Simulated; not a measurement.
# Nb2Re: a trial structure relaxed, part 2 of 3

Where does Nb2Re go from the start given, CaCl2 type (Pnnm, No. 58)?

DFT PBE, scalar-relativistic, plane waves, PAW. Earlier steps stand in the parts before.

## Step 3: Rough relaxation on the coarse mesh

Contents of input.yaml:

```yaml
crystal:
  lattice:
    - [5.1917954149, 0.0, 0.0]
    - [0.0, 5.3498789291, 0.0]
    - [0.0, 0.0, 3.4944776831]
  atoms:
    - { symbol: Nb, position: [0.225, 0.825, 0.5] }
    - { symbol: Nb, position: [0.725, 0.675, 0.0] }
    - { symbol: Nb, position: [0.775, 0.175, 0.5] }
    - { symbol: Nb, position: [0.275, 0.325, 0.0] }
    - { symbol: Re, position: [0.5, 0.5, 0.5] }
    - { symbol: Re, position: [0.0, 0.0, 0.0] }
basis:
  ecutwfc: 420
kpoints:
  mp_grid: { grid: [4, 4, 6] }
hamiltonian:
  xc: pbe
scf:
  occupations: { method: gaussian, width: 0.1 }
  lower_state_search: "off"
output:
  forces: true
  stress: true
  eigenvalues: true
relax:
  adjacent_minimum: "off"
  f_tol: 0.04
  max_steps: 70
  cell: { stress_tol: 0.4 }
```

Run with:

```sh
> dft run input.yaml --threads 1 --pin off --max-ram 2560MiB --backend cpu --events-out ev --progress --plain --runs-dir out
```

Output:

```text
Warning: RAYON_NUM_THREADS=1 ignored (pool sized by the plan → 1); use --threads N
Engine: dft, aarch64-unknown-linux-gnu
Pseudopotentials: kind: paw
Pseudopotential: Nb, paw, valence charge 13, recommended cutoff 420 eV (normal), Nb.paw
Pseudopotential: Re, paw, valence charge 15, recommended cutoff 420 eV (normal), Re.paw
Functional definition: PBE
  parameter kappa = 0.804
  parameter beta = 0.06672455060314922
  exchange = pbe_x(kappa = kappa, mu = beta*pi^2/3)
  correlation = pbe_c(beta = beta)
Crystal: 6 atoms, lattice volume = 97.061 Å³
Basis set: ecut = 420 eV, 1923 PW (Γ), exchange–correlation on 72×72×48 points (8 copies of the dense FFT grid, shifted against one another)
Bands: 50, of which v1, the nominal top of the filled ones, is band 41 counted from 1 (40 counted from 0)
Symmetry: 8 space group operations
Space group: Pnnm (ITA 58), of the structure as read, at distance tolerance 4.6e-5 Å
k-points: 36 of 96
Non-local potential: Nb, projectors of the file, l = 0: 3, l = 1: 2, l = 2: 2, l = 3: 1
Non-local potential: Re, projectors of the file, l = 0: 3, l = 1: 2, l = 2: 2, l = 3: 1
PAW form: soft (Blöchl's): semilocal exchange-correlation on the pseudo side does not see the compensation charge
PAW one-centre angular grid: Nb, 590 points (default); XC on 64 Gauss nodes
PAW one-centre angular grid: Re, 590 points (default); XC on 64 Gauss nodes
Initial density: superposition of atomic densities (neutral atoms: chi_scale 0, normalization atom), corrected by the library's trained network
Initial wavefunctions: pseudopotential atomic-orbital guess
Functional: x = pbe(κ = 0.804, μ = 0.2195149727645171), c = pbe(β = 0.06672455060314922)
SCF iter   1: F=—  HF=-39932.217249 eV  |F-HF|=—  |Δ(HF+E_count)|=         —  Δρ=1.39e-2  dr2=2.37e-1  ethr=1.77e-3  ⟨swp⟩=4.9  Hψ=6054  notcnv=0
preconditioner: auto → Kerker (q_TF=auto, 2.653 Å⁻¹)  [metal: Δε(μ)=0.006 eV  Ē_g=5.188 eV  σ=0.100 eV  W_gap=0.03  n_scr=34 (ndim 8)  ℏωp=22.0 eV  f_vac=0.000  D(μ)=5.71/eV (n_scr^D=62)]
SCF iter   2: F=—  HF=-39932.184054 eV  |F-HF|=—  |Δ(HF+E_count)|=   3.32e-2  Δρ=6.80e-3  dr2=4.86e-2  ethr=2.89e-4  ⟨swp⟩=1.1  Hψ=2090  notcnv=0
SCF iter   3: F=—  HF=-39932.175496 eV  |F-HF|=—  |Δ(HF+E_count)|=   8.56e-3  Δρ=1.15e-3  dr2=1.08e-3  ethr=5.93e-5  ⟨swp⟩=2.0  Hψ=2265  notcnv=0
SCF iter   4: F=—  HF=-39932.175401 eV  |F-HF|=—  |Δ(HF+E_count)|=   9.44e-5  Δρ=2.05e-4  dr2=4.83e-5  ethr=1.32e-6  ⟨swp⟩=2.0  Hψ=2327  notcnv=0
SCF iter   5: F=—  HF=-39932.175546 eV  |F-HF|=—  |Δ(HF+E_count)|=   1.44e-4  Δρ=5.48e-5  dr2=3.45e-6  ethr=5.89e-8  ⟨swp⟩=2.1  Hψ=2275  notcnv=0  defer=3
SCF iter   6: F=—  HF=-39932.175545 eV  |F-HF|=—  |Δ(HF+E_count)|=   4.03e-7  Δρ=1.24e-5  dr2=2.18e-7  ethr=4.21e-9  ⟨swp⟩=2.2  Hψ=2473  notcnv=0  defer=5
SCF iter   7: F=-39932.175545 eV  HF=-39932.175545 eV  |F-HF|=4.36e-9  |Δ(HF+E_count)|=   2.37e-8  Δρ=3.18e-6  dr2=1.37e-8  ethr=1.22e-10  ⟨swp⟩=8.9  Hψ=6472  notcnv=0
SCF 1 converged in 7 iterations: F = -39932.175545 eV  dr2 = 1.37e-8
relax step   1: F+E_penalty+E_count = -39932.17554524 eV  Δ(F+E_penalty+E_count) = +0.000e0 eV  max|allowed force component| = 1.573e0 eV/Å  Δτ_max = 0.0000 Å  P = +82.171 GPa  Ω = 97.061 Å³  (7 SCF iters, dr2 threshold 1.00e-7 eV, accepted)
Crystal: 6 atoms, lattice volume = 111.351 Å³
Basis set: ecut = 420 eV, 2165 PW (Γ), exchange–correlation on 72×72×48 points (8 copies of the dense FFT grid, shifted against one another)
Initial density: handed on by an earlier stage of this run
Initial wavefunctions: those handed on with the density
iter 1 solved again at ethr=7.54e-4 eV; its pass at ethr=3.10e-3 eV (dr2=6.18e-1 eV) is discarded
SCF iter   1: F=—  HF=-39937.415964 eV  |F-HF|=—  |Δ(HF+E_count)|=         —  Δρ=1.59e-2  dr2=6.17e-1  ethr=7.54e-4  ⟨swp⟩=1.1  Hψ=8173  notcnv=0
preconditioner: auto → Kerker (q_TF=auto, 2.593 Å⁻¹)  [metal: Δε(μ)=0.029 eV  Ē_g=4.477 eV  σ=0.100 eV  W_gap=0.16  n_scr=38 (ndim 8)  ℏωp=20.5 eV  f_vac=0.000  D(μ)=7.02/eV (n_scr^D=68)]
SCF iter   2: F=—  HF=-39937.345343 eV  |F-HF|=—  |Δ(HF+E_count)|=   7.06e-2  Δρ=7.85e-3  dr2=1.50e-1  ethr=7.52e-4  ⟨swp⟩=1.1  Hψ=1816  notcnv=0
SCF iter   3: F=—  HF=-39937.318718 eV  |F-HF|=—  |Δ(HF+E_count)|=   2.66e-2  Δρ=1.35e-3  dr2=3.46e-3  ethr=1.83e-4  ⟨swp⟩=2.0  Hψ=2276  notcnv=0
SCF iter   4: F=—  HF=-39937.317937 eV  |F-HF|=—  |Δ(HF+E_count)|=   7.81e-4  Δρ=3.01e-4  dr2=1.34e-4  ethr=4.22e-6  ⟨swp⟩=2.0  Hψ=2407  notcnv=0
SCF iter   5: F=—  HF=-39937.317919 eV  |F-HF|=—  |Δ(HF+E_count)|=   1.78e-5  Δρ=9.57e-5  dr2=1.44e-5  ethr=1.64e-7  ⟨swp⟩=2.4  Hψ=2789  notcnv=0
SCF iter   6: F=—  HF=-39937.317918 eV  |F-HF|=—  |Δ(HF+E_count)|=   5.88e-7  Δρ=2.18e-5  dr2=6.24e-7  ethr=1.76e-8  ⟨swp⟩=2.1  Hψ=2259  notcnv=0
SCF iter   7: F=-39937.317918 eV  HF=-39937.317918 eV  |F-HF|=3.38e-9  |Δ(HF+E_count)|=   2.98e-8  Δρ=5.39e-6  dr2=3.64e-8  ethr=7.32e-10  ⟨swp⟩=6.3  Hψ=6392  notcnv=0
SCF 2 converged in 7 iterations: F = -39937.317918 eV  dr2 = 3.64e-8
relax step   2: F+E_penalty+E_count = -39937.31791831 eV  Δ(F+E_penalty+E_count) = -5.142e0 eV  max|allowed force component| = 9.133e-1 eV/Å  Δτ_max = 0.0340 Å  P = +33.527 GPa  Ω = 111.351 Å³  energy of the carried Pulay correction = -6.939e-3 eV  (7 SCF iters, dr2 threshold 6.00e-7 eV, accepted)
Crystal: 6 atoms, lattice volume = 121.410 Å³
Basis set: ecut = 420 eV, 2405 PW (Γ), exchange–correlation on 72×72×48 points (8 copies of the dense FFT grid, shifted against one another)
iter 1 solved again at ethr=1.20e-3 eV; its pass at ethr=3.10e-3 eV (dr2=9.87e-1 eV) is discarded
SCF iter   1: F=—  HF=-39939.757126 eV  |F-HF|=—  |Δ(HF+E_count)|=         —  Δρ=2.52e-2  dr2=9.86e-1  ethr=1.20e-3  ⟨swp⟩=1.0  Hψ=8824  notcnv=0
preconditioner: auto → Kerker (q_TF=auto, 2.556 Å⁻¹)  [metal: Δε(μ)=0.004 eV  Ē_g=4.002 eV  σ=0.100 eV  W_gap=0.02  n_scr=38 (ndim 8)  ℏωp=19.7 eV  f_vac=0.000  D(μ)=7.91/eV (n_scr^D=72)]
SCF iter   2: F=—  HF=-39939.679481 eV  |F-HF|=—  |Δ(HF+E_count)|=   7.76e-2  Δρ=1.32e-2  dr2=2.33e-1  ethr=1.20e-3  ⟨swp⟩=1.1  Hψ=1808  notcnv=0
SCF iter   3: F=—  HF=-39939.663830 eV  |F-HF|=—  |Δ(HF+E_count)|=   1.57e-2  Δρ=2.74e-3  dr2=1.01e-2  ethr=2.84e-4  ⟨swp⟩=2.0  Hψ=2297  notcnv=0
SCF iter   4: F=—  HF=-39939.663601 eV  |F-HF|=—  |Δ(HF+E_count)|=   2.30e-4  Δρ=4.50e-4  dr2=2.39e-4  ethr=1.24e-5  ⟨swp⟩=2.6  Hψ=2775  notcnv=0
SCF iter   5: F=—  HF=-39939.663345 eV  |F-HF|=—  |Δ(HF+E_count)|=   2.56e-4  Δρ=1.27e-4  dr2=2.52e-5  ethr=2.91e-7  ⟨swp⟩=2.1  Hψ=2326  notcnv=0
SCF iter   6: F=—  HF=-39939.663348 eV  |F-HF|=—  |Δ(HF+E_count)|=   3.44e-6  Δρ=2.93e-5  dr2=1.60e-6  ethr=3.07e-8  ⟨swp⟩=2.0  Hψ=2336  notcnv=0
SCF iter   7: F=-39939.663348 eV  HF=-39939.663348 eV  |F-HF|=9.30e-9  |Δ(HF+E_count)|=   7.73e-8  Δρ=8.14e-6  dr2=1.18e-7  ethr=7.32e-10  ⟨swp⟩=6.2  Hψ=6546  notcnv=0
the search or the solves at the SCF's close seem to have found levels that the self-consistency loop had missed (the run counts 1). By its estimate they hold under 1e-12 electrons; where the run keeps them, the occupations were computed again with them
SCF 3 converged in 7 iterations: F = -39939.663348 eV  dr2 = 1.18e-7
relax step   3: F+E_penalty+E_count = -39939.66334806 eV  Δ(F+E_penalty+E_count) = -2.345e0 eV  max|allowed force component| = 1.122e0 eV/Å  Δτ_max = 0.1940 Å  P = +8.628 GPa  Ω = 121.410 Å³  energy of the carried Pulay correction = -1.128e-2 eV  (7 SCF iters, dr2 threshold 6.00e-7 eV, accepted)
[... from here on, the SCF cycles and remarks between the steps are left out ...]
relax step   4: F+E_penalty+E_count = -39940.78657273 eV  Δ(F+E_penalty+E_count) = -1.123e0 eV  max|allowed force component| = 1.138e0 eV/Å  Δτ_max = 0.1424 Å  P = +0.566 GPa  Ω = 124.160 Å³  energy of the carried Pulay correction = -1.240e-2 eV  (6 SCF iters, dr2 threshold 6.00e-7 eV, accepted)
relax step   5: F+E_penalty+E_count = -39941.50199455 eV  Δ(F+E_penalty+E_count) = -7.154e-1 eV  max|allowed force component| = 1.142e0 eV/Å  Δτ_max = 0.1035 Å  P = -1.527 GPa  Ω = 123.576 Å³  energy of the carried Pulay correction = -1.217e-2 eV  (6 SCF iters, dr2 threshold 6.00e-7 eV, accepted)
relax step   6: F+E_penalty+E_count = -39942.18946176 eV  Δ(F+E_penalty+E_count) = -6.875e-1 eV  max|allowed force component| = 9.200e-1 eV/Å  Δτ_max = 0.1354 Å  P = -0.006 GPa  Ω = 120.675 Å³  energy of the carried Pulay correction = -1.098e-2 eV  (7 SCF iters, dr2 threshold 6.00e-7 eV, accepted)
relax step   7: F+E_penalty+E_count = -39942.71632583 eV  Δ(F+E_penalty+E_count) = -5.269e-1 eV  max|allowed force component| = 3.798e-1 eV/Å  Δτ_max = 0.2000 Å  P = +1.086 GPa  Ω = 118.672 Å³  energy of the carried Pulay correction = -1.014e-2 eV  (7 SCF iters, dr2 threshold 6.00e-7 eV, accepted)
relax step   8: F+E_penalty+E_count = -39942.84384607 eV  Δ(F+E_penalty+E_count) = -1.275e-1 eV  max|allowed force component| = 6.818e-2 eV/Å  Δτ_max = 0.1793 Å  P = +0.436 GPa  Ω = 118.914 Å³  energy of the carried Pulay correction = -1.024e-2 eV  (6 SCF iters, dr2 threshold 6.00e-7 eV, accepted)
relax step   9: F+E_penalty+E_count = -39942.84585156 eV  Δ(F+E_penalty+E_count) = -2.005e-3 eV  max|allowed force component| = 1.259e-2 eV/Å  Δτ_max = 0.0147 Å  P = -0.148 GPa  Ω = 119.275 Å³  energy of the carried Pulay correction = -1.039e-2 eV  (6 SCF iters, dr2 threshold 6.00e-7 eV, accepted)
relax step  10: F+E_penalty+E_count = -39942.99610498 eV  Δ(F+E_penalty+E_count) = -1.503e-1 eV  max|allowed force component| = 1.338e-3 eV/Å  Δτ_max = 0.0000 Å  P = +1.754 GPa  Ω = 119.275 Å³  stress off target by 2.81e0 GPa  SCF on the basis re-selected at this cell (its energy is not comparable with the rows above)  (6 SCF iters)
relax step  11: F+E_penalty+E_count = -39943.02233714 eV  Δ(F+E_penalty+E_count) = -2.623e-2 eV  max|allowed force component| = 3.189e-2 eV/Å  Δτ_max = 0.0080 Å  P = -0.232 GPa  Ω = 120.589 Å³  energy of the carried Pulay correction = -5.259e-4 eV  (6 SCF iters, dr2 threshold 6.00e-7 eV, accepted)
relax step  12: F+E_penalty+E_count = -39943.02498813 eV  Δ(F+E_penalty+E_count) = -2.651e-3 eV  max|allowed force component| = 2.595e-2 eV/Å  Δτ_max = 0.0112 Å  P = +0.867 GPa  Ω = 119.779 Å³  energy of the carried Pulay correction = -2.146e-4 eV  (6 SCF iters, dr2 threshold 6.00e-7 eV, accepted)
relax step  13: F+E_penalty+E_count = -39943.02709733 eV  Δ(F+E_penalty+E_count) = -2.109e-3 eV  max|allowed force component| = 2.343e-2 eV/Å  Δτ_max = 0.0108 Å  P = -0.127 GPa  Ω = 120.438 Å³  energy of the carried Pulay correction = -4.761e-4 eV  (6 SCF iters, dr2 threshold 6.00e-7 eV, accepted)
Basis set: ecut = 420 eV, 2385 PW (Γ), exchange–correlation on 90×60×60 points (8 copies of the dense FFT grid, shifted against one another)
iter 1 solved again at ethr=8.03e-8 eV; its pass at ethr=3.10e-3 eV (dr2=6.58e-5 eV) is discarded
SCF iter   1: F=—  HF=-39943.027507 eV  |F-HF|=—  |Δ(HF+E_count)|=         —  Δρ=9.39e-5  dr2=1.15e-6  ethr=8.03e-8  ⟨swp⟩=3.9  Hψ=11095  notcnv=0
preconditioner: auto → Kerker (q_TF=auto, 2.559 Å⁻¹)  [metal: Δε(μ)=0.054 eV  Ē_g=3.854 eV  σ=0.100 eV  W_gap=0.30  n_scr=36 (ndim 8)  ℏωp=19.7 eV  f_vac=0.000  D(μ)=4.39/eV (n_scr^D=36)]
SCF iter   2: F=—  HF=-39943.027661 eV  |F-HF|=—  |Δ(HF+E_count)|=   1.54e-4  Δρ=4.86e-5  dr2=2.97e-7  ethr=1.40e-9  ⟨swp⟩=2.4  Hψ=2867  notcnv=0
iter 3 did not close the SCF: its close was put off for the readings that it lacked (scf_convergence_deferred on its scf_iter line)
SCF iter   3: F=-39943.027663 eV  HF=-39943.027663 eV  |F-HF|=1.14e-9  |Δ(HF+E_count)|=   2.05e-6  Δρ=2.45e-6  dr2=3.18e-9  ethr=3.62e-10  ⟨swp⟩=2.0  Hψ=3253  notcnv=0
iter 4 did not close the SCF: its close was put off for the readings that it lacked (scf_convergence_deferred on its scf_iter line)
SCF iter   4: F=-39943.027663 eV  HF=-39943.027663 eV  |F-HF|=0.00e0  |Δ(HF+E_count)|=   1.43e-9  Δρ=4.21e-7  dr2=4.24e-10  ethr=3.88e-12  ⟨swp⟩=2.0  Hψ=2406  notcnv=0
iter 5 did not close the SCF: its close was put off for the readings that it lacked (scf_convergence_deferred on its scf_iter line)
SCF iter   5: F=-39943.027663 eV  HF=-39943.027663 eV  |F-HF|=0.00e0  |Δ(HF+E_count)|=  5.09e-11  Δρ=1.65e-7  dr2=6.45e-11  ethr=1.00e-12  ⟨swp⟩=1.5  Hψ=1830  notcnv=0
SCF iter   6: F=-39943.027663 eV  HF=-39943.027663 eV  |F-HF|=1.46e-11  |Δ(HF+E_count)|=  1.46e-11  Δρ=3.63e-8  dr2=2.20e-12  ethr=1.00e-12  ⟨swp⟩=3.1  Hψ=4282  notcnv=0
SCF 14 converged in 6 iterations: F = -39943.027663 eV  dr2 = 2.20e-12
relax step  14: F+E_penalty+E_count = -39943.02766288 eV  Δ(F+E_penalty+E_count) = -5.656e-4 eV  max|allowed force component| = 2.351e-2 eV/Å  Δτ_max = 0.0000 Å  P = -0.130 GPa  Ω = 120.438 Å³  stress off target by 1.67e-1 GPa  SCF on the basis re-selected at this cell (its energy is not comparable with the rows above)  (6 SCF iters)
basis re-selected at this cell: Δ(F+E_penalty+E_count) = -5.656e-4 eV, ΔP = -0.003 GPa vs the last step (what re-selecting the basis moved, of the pressure what is left beyond the Pulay correction that the steps carried, after the strain that the cell walked since its last selection, with what the two solves' SCF thresholds leave and, on support functions, any second-order correction that the steps lacked; it is no measure of the basis error at this ecutwfc). The dense FFT grid was sized anew with the basis: this SCF ran on 45×30×30 points, the steps before it on 45×32×30, so part of this shift can come from that change (see relax.cell in the input reference). This SCF's stress stands 1.67e-1 GPa from its target on what of the cell is left free (relax.cell.stress_tol is 4.00e-1 GPa) and its largest allowed force component is 2.35e-2 eV/Å (relax.f_tol is 4.00e-2 eV/Å): within both
SCF converged after 6 iterations
Free energy (F): -39943.027663 eV
Harris-Foulkes:  -39943.027663 eV  (|F-HF|=1.46e-11)
Internal energy: -39943.005714 eV  (E = F + TS)
E sigma→0 (E₀):  -39943.016688 eV
Entropy (-TS):   -0.021949 eV (-3.658 meV/atom)
Fermi energy:    16.127279 eV
--- Per-component energies (eV) ---
  E_band       = -751.130304
  E_kinetic    = 2654.310086
  E_local      = -5756.908206  (includes V_loc(G=0)·N_el)
  E_nonlocal   = 579.277024
  E_hartree    = 1972.684249
  E_xc         = -1505.825418
  E_vxc        = -1454.147155  (∫ρ·V_xc dr)
  E_paw        = -29612.361264  (= ΣΔE_a)
  E_vpaw       = -719.030470  (= ΣTr[D̂ρ^β])
  E_aug_tail   = -0.000125  (compensation charges beyond the density's cutoff)
  E_ewald      = -8274.182058
  E_smearing   = -0.021949  (= −TS)
  E_closure    = -0.000000  (closes the sum)
  Σ components = -39943.027663   (vs F -39943.027663, Δ=0.00e0)
--- Forces (eV/Å), atoms counted from 1 ---
  atom   1  Nb    -0.02350686    -0.00147184     0.00000000
  atom   2  Nb    -0.02350686     0.00147184     0.00000000
  atom   3  Nb     0.02350686     0.00147184     0.00000000
  atom   4  Nb     0.02350686    -0.00147184     0.00000000
  atom   5  Re     0.00000000     0.00000000     0.00000000
  atom   6  Re     0.00000000     0.00000000     0.00000000
  max |Σ_I F_I| component: 0.00e0 eV/Å
--- Stress (GPa, compression-positive) ---
       -0.123705       0.000000       0.000000
        0.000000      -0.098670       0.000000
        0.000000       0.000000      -0.167044
  P = ⅓ Tr σ = -0.1298 GPa (-1.298 kbar)
--- Band table (eV; the first three rows and the last of 36) ---
  k-point 0: bands = ["-63.1163", "-63.1160", "-38.7486", "-38.7126", "-38.6719", "-38.6315", "-25.1153", "-25.1055", "-25.0971", "-25.0909", "-25.0867", "-25.0712", "-15.0572", "-14.9687", "-14.9626", "-14.9572", "-14.9500", "-14.9373", "-14.5890", "-14.5878", "-14.5819", "-14.5731", "-14.5712", "-14.5161", "9.5360", "11.7957", "12.3183", "12.3233", "12.4161", "13.2054", "13.5203", "13.7695", "13.8743", "14.1697", "14.2788", "14.3597", "14.4316", "14.5017", "14.5455", "14.5763", "15.4922", "16.8805", "16.9022", "18.6001", "18.6491", "18.8597", "18.8790", "18.9195", "19.1205", "19.3838"]
  k-point 1: bands = ["-63.1162", "-63.1160", "-38.7440", "-38.7069", "-38.6777", "-38.6367", "-25.1122", "-25.1038", "-25.0962", "-25.0924", "-25.0872", "-25.0753", "-15.0445", "-14.9560", "-14.9428", "-14.9387", "-14.9258", "-14.9194", "-14.6263", "-14.6141", "-14.6003", "-14.5999", "-14.5695", "-14.5224", "9.8314", "11.9856", "12.4459", "12.4773", "12.4867", "13.1099", "13.3657", "13.7242", "13.8337", "13.9553", "14.2576", "14.3078", "14.4462", "14.9074", "14.9633", "14.9691", "14.9780", "16.8356", "17.0544", "18.1980", "18.2698", "18.4079", "18.5943", "18.6713", "18.9206", "19.0182"]
  k-point 2: bands = ["-63.1162", "-63.1160", "-38.7311", "-38.6928", "-38.6916", "-38.6511", "-25.1056", "-25.1008", "-25.0944", "-25.0939", "-25.0888", "-25.0845", "-15.0095", "-14.9574", "-14.8905", "-14.8726", "-14.8717", "-14.8396", "-14.7189", "-14.6853", "-14.6740", "-14.6539", "-14.5639", "-14.5379", "10.6265", "12.1454", "12.7583", "12.8141", "12.8835", "13.1121", "13.2649", "13.2938", "13.6674", "13.8067", "14.1339", "14.1397", "14.7258", "15.0348", "15.2865", "15.4061", "15.8462", "16.3342", "16.5489", "17.0359", "17.7346", "17.7369", "18.0372", "18.1773", "18.2448", "18.4265"]
  k-point 35: bands = ["-63.1160", "-63.1160", "-38.6946", "-38.6946", "-38.6901", "-38.6901", "-25.1012", "-25.1012", "-25.1003", "-25.1003", "-25.0818", "-25.0818", "-15.0327", "-15.0327", "-14.9772", "-14.9772", "-14.7810", "-14.7810", "-14.7332", "-14.7332", "-14.5611", "-14.5611", "-14.5503", "-14.5503", "12.5328", "12.5328", "12.5801", "12.5801", "12.7111", "12.7111", "12.7263", "12.7263", "13.9291", "13.9291", "14.8523", "14.8523", "15.4324", "15.4324", "15.5505", "15.5505", "15.8692", "15.8692", "16.0968", "16.0968", "17.6613", "17.6613", "18.0798", "18.0798", "18.6647", "18.6647"]
--- Relaxed structure (12 steps of the walk, 12 accepted, 2 SCFs on fresh bases) ---
  F+E_penalty+E_count = -39943.02766288 eV   max|allowed force component| = 2.351e-2 eV/Å   (the final SCF, on the basis selected at the relaxed cell)
  cell:  # Å, volume = 120.4378 Å³
    - [6.210962979802892, 0.0, 0.0]
    - [0.0, 4.468973181001604, 0.0]
    - [0.0, 0.0, 4.339065434704639]
  atoms:
    - { symbol: Nb, position: [0.2525751928522019, 1.000118693685249, 0.49999999999999994] }
    - { symbol: Nb, position: [0.7525751928522019, 0.49988130631475053, 0.0] }
    - { symbol: Nb, position: [0.7474248071477981, -0.00011869368524942987, 0.49999999999999994] }
    - { symbol: Nb, position: [0.2474248071477981, 0.5001186936852495, 0.0] }
    - { symbol: Re, position: [0.5, 0.5, 0.49999999999999994] }
    - { symbol: Re, position: [-1.1163064310693234e-70, -1.4523909180850563e-18, 0.0] }
```

Run time: 3.1 min. Hardware: 1 thread of Arm Neoverse V1, shared host; peak memory 0.48 GiB.

Relaxation path:

```
step  E - E(step 1) (eV/cell)  largest force component (eV/Å)  pressure (GPa)  volume (Å³)
   1                   0.0000                          1.5732           82.17        97.06
   2                  -5.1424                          0.9133           33.53       111.35
   3                  -7.4878                          1.1222            8.63       121.41
   4                  -8.6110                          1.1382            0.57       124.16
   5                  -9.3265                          1.1419           -1.53       123.58
   6                 -10.0139                          0.9200           -0.01       120.68
   7                 -10.5408                          0.3798            1.09       118.67
   8                 -10.6683                          0.0682            0.44       118.91
   9                 -10.6703                          0.0126           -0.15       119.27
  10                 -10.8206                          0.0013            1.75       119.27
  11                 -10.8468                          0.0319           -0.23       120.59
  12                 -10.8494                          0.0260            0.87       119.78
  13                 -10.8516                          0.0234           -0.13       120.44
  14                 -10.8521                          0.0235           -0.13       120.44
```

Step 1 is the start. Steps 10, 14 each repeat the geometry before them on a plane-wave basis chosen anew, so the energy can jump there without any move.

|  | before | after | change |
| --- | --- | --- | --- |
| a (Å) | 5.192 | 6.211 | +19.6 % |
| b (Å) | 5.350 | 4.469 | -16.5 % |
| c (Å) | 3.494 | 4.339 | +24.2 % |
| volume (Å³/atom) | 16.18 | 20.07 | +24.1 % |
| shortest distance (Å) | 2.250 | 2.677 | +19.0 % |
| space group (0.01 Å) | Pnnm | Immm | changed |

The run keeps the 8 symmetry operations of the start, so it could not have lowered the symmetry.

(Part 2 of 3 ends here.)
